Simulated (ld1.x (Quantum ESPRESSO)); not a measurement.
# Pseudopotential generation for Pm: PAW, PBE, part 2 of 2

Aim: build the potential from the settings below, then test how well it stands in for the atom: other configurations, scattering, ghost states and the plane-wave cutoff that it needs.

ld1.x (Quantum ESPRESSO) 7.5; PBE, scalar-relativistic. Step numbers count through all parts.

### Step 3. Testing the new file in other configurations

The input, Pm.test.in:

```
 &input
   title='Pm', zed=61., rel=1, dft='PBE', iswitch=2,
   config='[Xe] 4f5 5d0 6s2 6p0'
 /
 &test
   file_pseudo='Pm.UPF', nconf=8,
   configts(1)='4f5 5s2 5p6 5d0 6s2 6p0',
   configts(2)='4f5 5s2 5p6 5d0 6s1 6p0',
   configts(3)='4f5 5s2 5p6 5d0 6s0 6p0',
   configts(4)='4f4 5s2 5p6 5d0 6s0 6p0',
   configts(5)='4f3 5s2 5p6 5d0 6s0 6p0',
   configts(6)='4f5 5s2 5p6 5d0 6s0 6p2',
   configts(7)='4f4 5s2 5p6 5d0 6s2 6p0',
   configts(8)='4f5 5s2 5p6 5d0 6s1.5 6p0'
 /
```

On the command line:

```sh
$ ld1.x < Pm.test.in > Pm.test.out
```

Pm.test.out, the pseudopotential blocks, each with the warnings that came before it:

```text
     ---------------------- Testing the pseudopotential ----------------------

     Pm
     scalar relativistic calculation

     atomic number is 61.00   valence charge is 15.00
     dft =SLA  PW   PBX  PBC   lsd =0 sic =0 latt =0  beta=0.20 tr2=1.0E-14
     mesh =1259 r(mesh) = 100.89962 xmin = -7.00 dx = 0.01250

     n l     nl             e AE (Ry)        e PS (Ry)    De AE-PS (Ry)
     4 3     4F   1( 5.00)       -0.15819       -0.15828        0.00010
     1 0     5S   1( 2.00)       -3.07751       -3.07759        0.00008
     2 1     5P   1( 6.00)       -1.66629       -1.66635        0.00007
     3 2     5D   1( 0.00)       -0.13249       -0.13253        0.00004
     2 0     6S   1( 2.00)       -0.26032       -0.26035        0.00003
     3 1     6P   1( 0.00)       -0.08965       -0.08969        0.00003

     eps = 7.4E-16  iter =  9

     Etot =  -20041.139296 Ry,  -10020.569648 Ha, -272673.591102 eV
     Etotps =  -568.886070 Ry,    -284.443035 Ha,   -7740.089297 eV

     Ekin =     265.844425 Ry,     132.922212 Ha,    3616.997659 eV
     Encl =    -500.972300 Ry,    -250.486150 Ha,   -6816.075371 eV
     Ehrt =     123.495944 Ry,      61.747972 Ha,    1680.247911 eV
     Ecxc =    -457.254139 Ry,    -228.627070 Ha,   -6221.259497 eV
     (Ecc =     -58.498841 Ry,     -29.249421 Ha,    -795.917281 eV)

     ---------------------- End of pseudopotential test ----------------------

     ---------------------- Testing the pseudopotential ----------------------

     Pm
     scalar relativistic calculation

     atomic number is 61.00   valence charge is 15.00
     dft =SLA  PW   PBX  PBC   lsd =0 sic =0 latt =0  beta=0.20 tr2=1.0E-14
     mesh =1259 r(mesh) = 100.89962 xmin = -7.00 dx = 0.01250

     n l     nl             e AE (Ry)        e PS (Ry)    De AE-PS (Ry)
     4 3     4F   1( 5.00)       -0.59916       -0.59968        0.00052
     1 0     5S   1( 2.00)       -3.52342       -3.52410        0.00068
     2 1     5P   1( 6.00)       -2.11112       -2.11169        0.00057
     3 2     5D   1( 0.00)       -0.53395       -0.53424        0.00028
     2 0     6S   1( 1.00)       -0.61079       -0.61088        0.00009
     3 1     6P   1( 0.00)       -0.38764       -0.38826        0.00061

     eps = 4.6E-15  iter = 11

     Etot =  -20040.707645 Ry,  -10020.353822 Ha, -272667.718180 eV
     Etotps =  -568.454204 Ry,    -284.227102 Ha,   -7734.213448 eV
     dEtot_ae =       0.431652 Ry
     dEtot_ps =       0.431867 Ry,   Delta E=      -0.000215 Ry

     Ekin =     265.492270 Ry,     132.746135 Ha,    3612.206348 eV
     Encl =    -494.070814 Ry,    -247.035407 Ha,   -6722.175871 eV
     Ehrt =     117.113509 Ry,      58.556754 Ha,    1593.410463 eV
     Ecxc =    -456.989169 Ry,    -228.494584 Ha,   -6217.654388 eV
     (Ecc =     -58.498841 Ry,     -29.249421 Ha,    -795.917281 eV)

     ---------------------- End of pseudopotential test ----------------------

     ---------------------- Testing the pseudopotential ----------------------

     Pm
     scalar relativistic calculation

     atomic number is 61.00   valence charge is 15.00
     dft =SLA  PW   PBX  PBC   lsd =0 sic =0 latt =0  beta=0.20 tr2=1.0E-14
     mesh =1259 r(mesh) = 100.89962 xmin = -7.00 dx = 0.01250

     n l     nl             e AE (Ry)        e PS (Ry)    De AE-PS (Ry)
     4 3     4F   1( 5.00)       -1.11651       -1.12338        0.00687  !
     1 0     5S   1( 2.00)       -4.04600       -4.05158        0.00558  !
     2 1     5P   1( 6.00)       -2.62929       -2.63390        0.00462
     3 2     5D   1( 0.00)       -0.99993       -1.00238        0.00244
     2 0     6S   1( 0.00)       -0.99884       -0.99956        0.00071
     3 1     6P   1( 0.00)       -0.71435       -0.72931        0.01496  !

     eps = 8.1E-15  iter = 13

     Etot =  -20039.903542 Ry,  -10019.951771 Ha, -272656.777801 eV
     Etotps =  -567.649494 Ry,    -283.824747 Ha,   -7723.264819 eV
     dEtot_ae =       1.235755 Ry
     dEtot_ps =       1.236576 Ry,   Delta E=      -0.000821 Ry

     Ekin =     264.346632 Ry,     132.173316 Ha,    3596.619151 eV
     Encl =    -485.326458 Ry,    -242.663229 Ha,   -6603.202846 eV
     Ehrt =     110.027427 Ry,      55.013713 Ha,    1496.999403 eV
     Ecxc =    -456.697095 Ry,    -228.348548 Ha,   -6213.680527 eV
     (Ecc =     -58.498841 Ry,     -29.249421 Ha,    -795.917281 eV)

     ---------------------- End of pseudopotential test ----------------------

     BEWARE! Errors in PS-KS equations
     Warning: n=1, l=0 expected 0 nodes, found 1
     Warning: n=2, l=0 expected 1 nodes, found 3
     Warning: n=2, l=1 expected 0 nodes, found 2
     ---------------------- Testing the pseudopotential ----------------------

     Pm
     scalar relativistic calculation

     atomic number is 61.00   valence charge is 15.00
     dft =SLA  PW   PBX  PBC   lsd =0 sic =0 latt =0  beta=0.20 tr2=1.0E-14
     mesh =1259 r(mesh) = 100.89962 xmin = -7.00 dx = 0.01250

     n l     nl             e AE (Ry)        e PS (Ry)    De AE-PS (Ry)
     4 3     4F   1( 4.00)       -2.32653       -3.23591        0.90938  !
     1 0     5S   1( 2.00)       -5.09144       -5.09144        0.00000
     2 1     5P   1( 6.00)       -3.60435       -2.95892       -0.64543  !
     3 2     5D   1( 0.00)       -1.78589       -1.78589        0.00000
     2 0     6S   1( 0.00)       -1.59068       -1.59068        0.00000
     3 1     6P   1( 0.00)       -1.22427       -1.22427        0.00000

     eps = 3.2E-15  iter = 21

     Etot =  -20038.198647 Ry,  -10019.099323 Ha, -272633.581522 eV
     Etotps =  -471.751147 Ry,    -235.875573 Ha,   -6418.501335 eV
     dEtot_ae =       2.940650 Ry
     dEtot_ps =      97.134924 Ry,   Delta E=     -94.194274 Ry

     Ekin =     -40.880028 Ry,     -20.440014 Ha,    -556.201111 eV
     Encl =       0.000000 Ry,       0.000000 Ha,       0.000000 eV
     Ehrt =       0.000000 Ry,       0.000000 Ha,       0.000000 eV
     Ecxc =    -430.871119 Ry,    -215.435560 Ha,   -5862.300224 eV
     (Ecc =     -58.498841 Ry,     -29.249421 Ha,    -795.917281 eV)

     ---------------------- End of pseudopotential test ----------------------
```

5 tests gave no usable energy difference (4f4 5s2 5p6 5d0 6s0 6p0; 4f3 5s2 5p6 5d0 6s0 6p0; 4f5 5s2 5p6 5d0 6s0 6p2; 4f4 5s2 5p6 5d0 6s2 6p0; others); the test run stopped with "negative rho".

The tests as a table, with energies relative to 4f5 5s2 5p6 5d0 6s2 6p0.

| valence configuration | charge | ΔE all-electron (eV) | error AE − PS (meV) |
| --- | --- | --- | --- |
| 4f5 5s2 5p6 5d0 6s1 6p0 | +1 | 5.873 | -2.9 |
| 4f5 5s2 5p6 5d0 6s0 6p0 | +2 | 16.813 | -11 |

### Step 4. Scattering by logarithmic derivatives

Taken from the files of the generation run. The phase is arctan(r·u′/u) with u = r·R, unwrapped, with energies in Ry. A pole is an energy at which the radial function vanishes at the test radius. The pseudo phase is shifted by a multiple of π to meet the all-electron one at the reference energy. Levels narrower than the energy grid can be missing from the poles. Left out: p, d, where the overlap operator is not positive , so their phases aren't trusted. The last column is the largest difference on the grid between −1 and +1 Ry.

| channel | radius (bohr) | reference (Ry) | poles AE | poles PS | window around the reference with phases within 0.05 rad (Ry) | largest difference near zero (rad) |
| --- | --- | --- | --- | --- | --- | --- |
| s | 3.39 | -0.26 | -3.06, 1.56 | -3.06, 1.60 | below 3.2 | 0.003 |
| f | 3.39 | -0.16 | -0.13, 2.63 | -0.13, 2.64 | the whole range | 0.006 |

Phases (rad) along the scan:

```
E (Ry)    f AE    f PS    s AE    s PS
 -5.00   1.445   1.445   1.427   1.427
 -4.48   1.438   1.438   1.417   1.417
 -3.96   1.431   1.431   1.402   1.402
 -3.44   1.422   1.422   1.376   1.376
 -2.92   1.411   1.411  -1.722  -1.722
 -2.40   1.398   1.398  -1.778  -1.778
 -1.88   1.380   1.380  -1.821  -1.821
 -1.36   1.355   1.355  -1.889  -1.889
 -0.84   1.316   1.316  -2.036  -2.036
 -0.32   1.198   1.198  -2.578  -2.578
  0.20  -1.914  -1.914  -4.094  -4.092
  0.72  -2.192  -2.189  -4.527  -4.524
  1.24  -3.439  -3.427  -4.663  -4.659
  1.76  -4.417  -4.415  -4.739  -4.732
  2.28  -4.636  -4.635  -4.800  -4.788
  2.80  -4.742  -4.741  -4.869  -4.845
  3.32  -4.832  -4.832  -4.983  -4.923
  3.84  -4.971  -4.971  -5.304  -5.073
  4.36  -5.492  -5.491  -6.787  -5.556
  4.88  -7.295  -7.289  -7.513  -7.002
```

### Step 5. Plane-wave convergence, by spherical Bessel functions

A separate test, outside the generator: the pseudo-atom's Hamiltonian at the reference potential is diagonalised in spherical Bessel functions j_l(qr) that vanish at 20 bohr, with q² up to the cutoff.

No cutoffs are read. The overlap operator is not positive in p, d (lowest eigenvalue -0.956), so the test is not defined there. The ghost test is not conclusive.

### Step 6. Results

What follows sums up all 2 parts.

| quantity | value |
| --- | --- |
| cutoffs | not determined |
| bound ghosts | not determined |
| largest test error (AE − PS) | -11 meV, for 4f5 5s2 5p6 5d0 6s0 6p0 (5 tests unsolved) |
| largest phase difference near zero energy, channels read | 0.006 rad |
| lowest eigenvalue of the overlap (Bessel basis) | -0.956 (p) |
| density cutoff estimated by the generator | 635 Ry |

The overlap operator is not positive definite in p, d, so a plane-wave run would break down once the basis is large enough. The worst unpolarised test, 4f5 5s2 5p6 5d0 6s0 6p0, is off by 11 meV on 16.8 eV; by total energies transferability rates as good where solved. The test run broke off, so later configurations gave nothing; the verdict rests on few tests. No cutoffs are read. Ghosts could not be judged. Near zero energy the phases of the channels with partial waves that could be evaluated agree within 0.006 rad. These are tests on the free atom; a crystal test is still owed.

The run behind this took 4.2 s on one thread (processor not recorded).
